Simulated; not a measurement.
# CAgFO: levels of theory, part 2 of 2

The task, for CAgFO: compare levels of theory; the runs are relaxing the atoms and harmonic vibrations.

DFT PBE, Gaussian basis def2-SVP, and further levels as typed in the inputs. Earlier steps stand in the parts before.

### Step 9. Harmonic vibrations

It takes the final geometry of step 8.

File input.yaml:

```yaml
crystal:
  periodic: [false, false, false]
  atoms:
    - { symbol: O, position_ang: [0.0, 0.0, 0.04277337] }
    - { symbol: C, position_ang: [0.0, 0.0, 1.17400798] }
    - { symbol: Ag, position_ang: [0.0, 0.0, 3.08293892] }
    - { symbol: F, position_ang: [0.0, 0.0, 5.00027974] }
basis:
  gaussian: { orbitals: def2-TZVPP }
hamiltonian:
  xc: r2scan
phonons: {}
```

Started as:

```bash
$ dft run input.yaml --threads 8 --pin off --max-ram 14336MiB --backend cpu --events-out ev --progress --plain --runs-dir out
```

Log, cut to the lines that bear on the results:

```text
Warning: RAYON_NUM_THREADS=8 ignored (pool sized by the plan → 8); use --threads N
[...]
Functional definition: r2SCAN
[...]
831 factors; their error is unknown
[...]
mean field -9802.49074208 eV, -360.2348904044 hartree, gradient 3.1e-5 eV, S^2 0.000000; 0 other end points of the search recorded, 0 dependent functions left out
[...]
reference -9802.49075953 eV, -360.2348910457 hartree; 21, 21 occupied and 128, 128 virtual orbitals, 831 factors
[...]
831 factors; their error is unknown
mean field -9802.49073834 eV, -360.2348902672 hartree, gradient 1.9e-6 eV, S^2 0.000000; 0 other end points of the search recorded, 0 dependent functions left out
[...]
reference -9802.49075579 eV, -360.2348909085 hartree; 21, 21 occupied and 128, 128 virtual orbitals, 831 factors
[...]
831 factors; their error is unknown
[...]
reference -9802.49069492 eV, -360.2348886714 hartree; 21, 21 occupied and 128, 128 virtual orbitals, 831 factors
[...]
831 factors; their error is unknown
mean field -9802.49067997 eV, -360.2348881222 hartree, gradient 2.0e-6 eV, S^2 0.000000; 0 other end points of the search recorded, 0 dependent functions left out
[...]
reference -9802.49069743 eV, -360.2348887637 hartree; 21, 21 occupied and 128, 128 virtual orbitals, 831 factors
Total energy: -9802.49075953 eV, -360.2348910457 hartree
Atom 0 at     0.000000     0.000000     0.042773 Å, force     0.000000     0.000000    -0.000377 eV/Å
Atom 1 at     0.000000     0.000000     1.174008 Å, force     0.000000     0.000000     0.000420 eV/Å
Atom 2 at     0.000000     0.000000     3.082939 Å, force    -0.000000    -0.000000     0.000569 eV/Å
Atom 3 at     0.000000     0.000000     5.000280 Å, force     0.000000     0.000000    -0.000613 eV/Å
Dipole moment:     0.000000    -0.000000    -0.964168 e Å
Vibrations: 96.57 96.57 368.52 368.52 408.64 602.30 2185.14 cm⁻¹, zero-point energy 0.255795 eV
```

Run time: 12 s. Hardware: 8 threads of Intel Xeon Platinum 8488C (Sapphire Rapids), shared host; peak memory 0.21 GiB.

Harmonic frequencies from the force constants, with rigid motions projected out (i: imaginary):

| mode | cm⁻¹ |
| --- | --- |
| 1 | 97 |
| 2 | 97 |
| 3 | 369 |
| 4 | 369 |
| 5 | 409 |
| 6 | 603 |
| 7 | 2186 |

### Step 10. Relaxing the atoms: B3LYP, Gaussian basis def2-TZVPP

File input.yaml:

```yaml
relax:
  f_tol: 0.001
  max_steps: 200
crystal:
  periodic: [false, false, false]
  atoms:
    - { symbol: O, position_ang: [0.0, 0.0, 0.0] }
    - { symbol: C, position_ang: [0.0, 0.0, 1.13] }
    - { symbol: Ag, position_ang: [0.0, 0.0, 3.11] }
    - { symbol: F, position_ang: [0.0, 0.0, 5.06] }
basis:
  gaussian: { orbitals: def2-TZVPP }
hamiltonian:
  xc: { name: B3LYP }
```

Started as:

```bash
$ dft run input.yaml --threads 8 --pin off --max-ram 14336MiB --backend cpu --events-out ev --progress --plain --runs-dir out
```

Log, cut to the lines that bear on the results:

```text
Warning: RAYON_NUM_THREADS=8 ignored (pool sized by the plan → 8); use --threads N
[...]
Functional definition: B3LYP
[...]
849 factors; their error is unknown
[...]
mean field -9805.09327227 eV, -360.3305316248 hartree, gradient 3.0e-5 eV, S^2 0.000000; 0 other end points of the search recorded, 0 dependent functions left out
[...]
reference -9805.09350997 eV, -360.3305403604 hartree; 21, 21 occupied and 128, 128 virtual orbitals, 849 factors
relax step   1: F+E_penalty+E_count = -9805.09327227 eV  Δ(F+E_penalty+E_count) = +0.000e0 eV  max|allowed force component| = 6.656e-1 eV/Å  Δτ_max = 0.0000 Å  (31 SCF iters, accepted)
[...]
relax step   3: F+E_penalty+E_count = -9805.09711348 eV  Δ(F+E_penalty+E_count) = -4.269e-4 eV  max|allowed force component| = 3.845e-2 eV/Å  Δτ_max = 0.0055 Å  (35 SCF iters, accepted)
[...]
relax step   4: F+E_penalty+E_count = -9805.09712384 eV  Δ(F+E_penalty+E_count) = -1.036e-5 eV  max|allowed force component| = 3.939e-4 eV/Å  Δτ_max = 0.0008 Å  (36 SCF iters, accepted)
849 factors; their error is unknown
[...]
mean field -9805.09712384 eV, -360.3306731674 hartree, gradient 2.2e-5 eV, S^2 0.000000; 1 other end points of the search recorded, 0 dependent functions left out
[...]
reference -9805.09736146 eV, -360.3306819001 hartree; 21, 21 occupied and 128, 128 virtual orbitals, 849 factors
Total energy: -9805.09736146 eV, -360.3306819001 hartree
Atom 0 at    -0.000000    -0.000000     0.014195 Å, force     0.000000    -0.000000    -0.000394 eV/Å
Atom 1 at    -0.000000     0.000000     1.139056 Å, force     0.000000     0.000000     0.000250 eV/Å
Atom 2 at     0.000000     0.000000     3.102722 Å, force    -0.000000     0.000000     0.000157 eV/Å
Atom 3 at    -0.000000    -0.000000     5.044027 Å, force     0.000000    -0.000000    -0.000014 eV/Å
Dipole moment:    -0.000000     0.000000    -1.108890 e Å
```

Wall time 3.1 s (8 threads of Intel Xeon Platinum 8488C (Sapphire Rapids), shared host); peak memory 0.29 GiB.

Relaxation path:

```
step  energy from step 1 (eV)  largest force component (eV/Å)
   1                   0.0000                          0.6656
   2                  -0.0034                          0.1026
   3                  -0.0038                          0.0384
   4                  -0.0039                          0.0004
```

Step 1 is the start.

Before: Bond lengths: O1–C2 1.130 Å, C2–Ag3 1.980 Å, Ag3–F4 1.950 Å. Angles: O1–C2–Ag3 180.0°, C2–Ag3–F4 180.0°.

After: Bond lengths: O1–C2 1.125 Å, C2–Ag3 1.964 Å, Ag3–F4 1.941 Å. Angles: O1–C2–Ag3 180.0°, C2–Ag3–F4 180.0°.

### Step 11. Harmonic vibrations

It takes the final geometry of step 10.

File input.yaml:

```yaml
crystal:
  periodic: [false, false, false]
  atoms:
    - { symbol: O, position_ang: [0.0, 0.0, 0.01419544] }
    - { symbol: C, position_ang: [0.0, 0.0, 1.13905628] }
    - { symbol: Ag, position_ang: [0.0, 0.0, 3.10272157] }
    - { symbol: F, position_ang: [0.0, 0.0, 5.04402671] }
basis:
  gaussian: { orbitals: def2-TZVPP }
hamiltonian:
  xc: { name: B3LYP }
phonons: {}
```

Started as:

```bash
$ dft run input.yaml --threads 8 --pin off --max-ram 14336MiB --backend cpu --events-out ev --progress --plain --runs-dir out
```

Log, cut to the lines that bear on the results:

```text
Warning: RAYON_NUM_THREADS=8 ignored (pool sized by the plan → 8); use --threads N
[...]
Functional definition: B3LYP
[...]
849 factors; their error is unknown
[...]
mean field -9805.09712384 eV, -360.3306731674 hartree, gradient 3.0e-5 eV, S^2 0.000000; 0 other end points of the search recorded, 0 dependent functions left out
[...]
reference -9805.09736146 eV, -360.3306819001 hartree; 21, 21 occupied and 128, 128 virtual orbitals, 849 factors
[...]
849 factors; their error is unknown
mean field -9805.09712050 eV, -360.3306730448 hartree, gradient 2.9e-6 eV, S^2 0.000000; 0 other end points of the search recorded, 0 dependent functions left out
[...]
reference -9805.09735813 eV, -360.3306817775 hartree; 21, 21 occupied and 128, 128 virtual orbitals, 849 factors
[...]
849 factors; their error is unknown
[...]
reference -9805.09730411 eV, -360.3306797922 hartree; 21, 21 occupied and 128, 128 virtual orbitals, 849 factors
[...]
849 factors; their error is unknown
mean field -9805.09706604 eV, -360.3306710434 hartree, gradient 2.9e-6 eV, S^2 0.000000; 0 other end points of the search recorded, 0 dependent functions left out
[...]
reference -9805.09730367 eV, -360.3306797764 hartree; 21, 21 occupied and 128, 128 virtual orbitals, 849 factors
Total energy: -9805.09736146 eV, -360.3306819001 hartree
Atom 0 at     0.000000     0.000000     0.014195 Å, force     0.000000    -0.000000    -0.000392 eV/Å
Atom 1 at     0.000000     0.000000     1.139056 Å, force     0.000000     0.000000     0.000250 eV/Å
Atom 2 at     0.000000     0.000000     3.102722 Å, force    -0.000000     0.000000     0.000156 eV/Å
Atom 3 at     0.000000     0.000000     5.044027 Å, force     0.000000    -0.000000    -0.000013 eV/Å
Dipole moment:    -0.000000    -0.000000    -1.108890 e Å
Vibrations: 92.42 92.42 337.83 337.83 357.08 572.33 2222.02 cm⁻¹, zero-point energy 0.248707 eV
```

Run time: 11 s. Hardware: 8 threads of Intel Xeon Platinum 8488C (Sapphire Rapids), shared host; peak memory 0.29 GiB.

Harmonic frequencies from the force constants, with rigid motions projected out (i: imaginary):

| mode | cm⁻¹ |
| --- | --- |
| 1 | 93 |
| 2 | 93 |
| 3 | 338 |
| 4 | 338 |
| 5 | 357 |
| 6 | 573 |
| 7 | 2223 |

### Step 12. Relaxing the atoms: PBE0, Gaussian basis def2-TZVPP

File input.yaml:

```yaml
relax:
  f_tol: 0.001
  max_steps: 200
crystal:
  periodic: [false, false, false]
  atoms:
    - { symbol: O, position_ang: [0.0, 0.0, 0.0] }
    - { symbol: C, position_ang: [0.0, 0.0, 1.13] }
    - { symbol: Ag, position_ang: [0.0, 0.0, 3.11] }
    - { symbol: F, position_ang: [0.0, 0.0, 5.06] }
basis:
  gaussian: { orbitals: def2-TZVPP }
hamiltonian:
  xc: pbe0
```

Started as:

```bash
$ dft run input.yaml --threads 8 --pin off --max-ram 14336MiB --backend cpu --events-out ev --progress --plain --runs-dir out
```

Log, cut to the lines that bear on the results:

```text
Warning: RAYON_NUM_THREADS=8 ignored (pool sized by the plan → 8); use --threads N
[...]
Functional definition: PBE0
[...]
873 factors; their error is unknown
[...]
mean field -9797.32223486 eV, -360.0449512677 hartree, gradient 4.0e-5 eV, S^2 0.000000; 0 other end points of the search recorded, 0 dependent functions left out
[...]
reference -9797.32227227 eV, -360.0449526426 hartree; 21, 21 occupied and 128, 128 virtual orbitals, 873 factors
relax step   1: F+E_penalty+E_count = -9797.32223486 eV  Δ(F+E_penalty+E_count) = +0.000e0 eV  max|allowed force component| = 9.573e-1 eV/Å  Δτ_max = 0.0000 Å  (30 SCF iters, accepted)
[...]
relax step   4: F+E_penalty+E_count = -9797.33782628 eV  Δ(F+E_penalty+E_count) = -1.328e-5 eV  max|allowed force component| = 1.967e-3 eV/Å  Δτ_max = 0.0004 Å  (22 SCF iters, accepted)
[...]
relax step   5: F+E_penalty+E_count = -9797.33782635 eV  Δ(F+E_penalty+E_count) = -6.311e-8 eV  max|allowed force component| = 1.708e-4 eV/Å  Δτ_max = 0.0000 Å  (20 SCF iters, accepted)
873 factors; their error is unknown
mean field -9797.33782635 eV, -360.0455242441 hartree, gradient 2.3e-5 eV, S^2 0.000000; 1 other end points of the search recorded, 0 dependent functions left out
[...]
reference -9797.33786396 eV, -360.0455256266 hartree; 21, 21 occupied and 128, 128 virtual orbitals, 873 factors
Total energy: -9797.33786396 eV, -360.0455256266 hartree
Atom 0 at     0.000000    -0.000000     0.029747 Å, force     0.000000    -0.000000     0.000131 eV/Å
Atom 1 at    -0.000000     0.000000     1.152836 Å, force    -0.000000    -0.000000    -0.000171 eV/Å
Atom 2 at    -0.000000     0.000000     3.094004 Å, force    -0.000000     0.000000     0.000157 eV/Å
Atom 3 at     0.000000    -0.000000     5.023413 Å, force     0.000000    -0.000000    -0.000117 eV/Å
Dipole moment:     0.000000    -0.000000    -1.109541 e Å
```

Run time: 3.9 s. Hardware: 8 threads of Intel Xeon Platinum 8488C (Sapphire Rapids), shared host; peak memory 0.31 GiB.

Step by step:

| step | energy from step 1 (eV) | largest force component (eV/Å) |
| --- | --- | --- |
| 1 | 0.0000 | 0.9573 |
| 2 | -0.0129 | 0.2844 |
| 3 | -0.0156 | 0.0547 |
| 4 | -0.0156 | 0.0020 |
| 5 | -0.0156 | 0.0002 |

Step 1 is the start.

Before: Bond lengths: O1–C2 1.130 Å, C2–Ag3 1.980 Å, Ag3–F4 1.950 Å. Angles: O1–C2–Ag3 180.0°, C2–Ag3–F4 180.0°.

After: Bond lengths: O1–C2 1.123 Å, C2–Ag3 1.941 Å, Ag3–F4 1.929 Å. Angles: O1–C2–Ag3 180.0°, C2–Ag3–F4 180.0°.

### Step 13. Results

What follows sums up all 2 parts.

| step | level | energy above the lowest (eV) | charge | 2S+1 typed | ⟨S²⟩ | dipole (D) | time |
| --- | --- | --- | --- | --- | --- | --- | --- |
| 2 | PBE, Gaussian basis def2-SVP | 0.000 | 0 | 1 | 0.00 | 4.18 | 3.5 s |
| 3 | PBE, Gaussian basis def2-SVP | 0.000 | 0 | 1 | 0.00 | 4.18 | 5.3 s |
| 4 | Hartree-Fock, Gaussian basis def2-TZVPP | 0.000 | 0 | 1 | 0.00 | 7.51 | 5.3 s |
| 5 | Hartree-Fock, Gaussian basis def2-TZVPP | 0.000 | 0 | 1 | 0.00 | 7.51 | 9.8 s |
| 6 | PBE, Gaussian basis def2-TZVPP | 0.000 | 0 | 1 | 0.00 | 4.44 | 3.1 s |
| 7 | PBE, Gaussian basis def2-TZVPP | 0.000 | 0 | 1 | 0.00 | 4.44 | 7.9 s |
| 8 | r2SCAN, Gaussian basis def2-TZVPP | 0.000 | 0 | 1 | 0.00 | 4.63 | 4.6 s |
| 9 | r2SCAN, Gaussian basis def2-TZVPP | 0.000 | 0 | 1 | 0.00 | 4.63 | 12 s |
| 10 | B3LYP, Gaussian basis def2-TZVPP | 0.000 | 0 | 1 | 0.00 | 5.33 | 3.1 s |
| 11 | B3LYP, Gaussian basis def2-TZVPP | 0.000 | 0 | 1 | 0.00 | 5.33 | 11 s |
| 12 | PBE0, Gaussian basis def2-TZVPP | n/a | 0 | 1 | 0.00 | 5.33 | 3.9 s |

Energies compare only among runs of one formula, size, charge, level and basis; each such set counts from its lowest member.

```
                      quantity            value
 harmonic frequencies (step 3)  92 to 2143 cm⁻¹
    zero-point energy (step 3)         0.249 eV
 harmonic frequencies (step 5)  69 to 2492 cm⁻¹
    zero-point energy (step 5)         0.239 eV
 harmonic frequencies (step 7)  94 to 2121 cm⁻¹
    zero-point energy (step 7)         0.248 eV
 harmonic frequencies (step 9)  97 to 2186 cm⁻¹
    zero-point energy (step 9)         0.256 eV
harmonic frequencies (step 11)  93 to 2223 cm⁻¹
   zero-point energy (step 11)         0.249 eV
```

**Reading.** In step 3 all modes are real: a minimum. In step 5 all modes are real: a minimum. In step 7 all modes are real: a minimum. In step 9 all modes are real: a minimum. In step 11 all modes are real: a minimum.
